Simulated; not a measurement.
# CuPd: the cost of one run

Computed with an electronic-structure code (DFT PBEsol, scalar-relativistic, plane waves, PAW, unless a step's input says otherwise).

## (1) The system as given

Symmetry: R-3m, No. 166, trigonal system. The conventional cell has a = 2.709 Å, b = 2.709 Å, c = 12.657 Å, α = 90.00°, β = 90.00°, γ = 120.00°. Around Cu (site symmetry -3m) lie 6 Pd at 2.63 Å and 6 Cu at 2.71 Å. Pd (site symmetry -3m) is surrounded by 6 Cu at 2.63 Å and 6 Pd at 2.71 Å.

Structure file:

```
Cu Pd
1.0
     1.35458    0.78207    4.21895
    -1.35458    0.78207    4.21895
     0.00000   -1.56413    4.21895
Cu Pd
1 1
Direct
  0.00000 0.00000 0.00000
  0.50000 0.50000 0.50000
```

The structure comes from the Materials Project (structure only).

## (2) A single atom displaced

Against the listed cell: atom 1 (Cu) moved by 0.04 Å.

Contents of input.yaml:

```yaml
crystal:
  lattice:
    - [1.3545766024, 0.7820651661, 4.2189548006]
    - [-1.3545766024, 0.7820651661, 4.2189548006]
    - [0.0, -1.5641303321, 4.2189548006]
  atoms:
    - { symbol: Cu, position: [0.003555383, 0.003555383, 0.003555383] }
    - { symbol: Pd, position: [0.5, 0.5, 0.5] }
basis:
  ecutwfc: 420
kpoints:
  mp_grid: { grid: [15, 15, 15] }
hamiltonian:
  xc: pbesol
scf:
  occupations: { method: gaussian, width: 0.1 }
output:
  forces: true
  stress: true
  eigenvalues: true
```

On the command line:

```bash
$ dft run input.yaml --threads 1 --pin off --max-ram 1331MiB --backend cpu --events-out ev --progress --plain --runs-dir out
```

**Question.** How long does this run take on 1 thread of an x86-64 CPU, shared host, and how much memory does it need?

About 41 s, with a peak of 0.51 GiB.
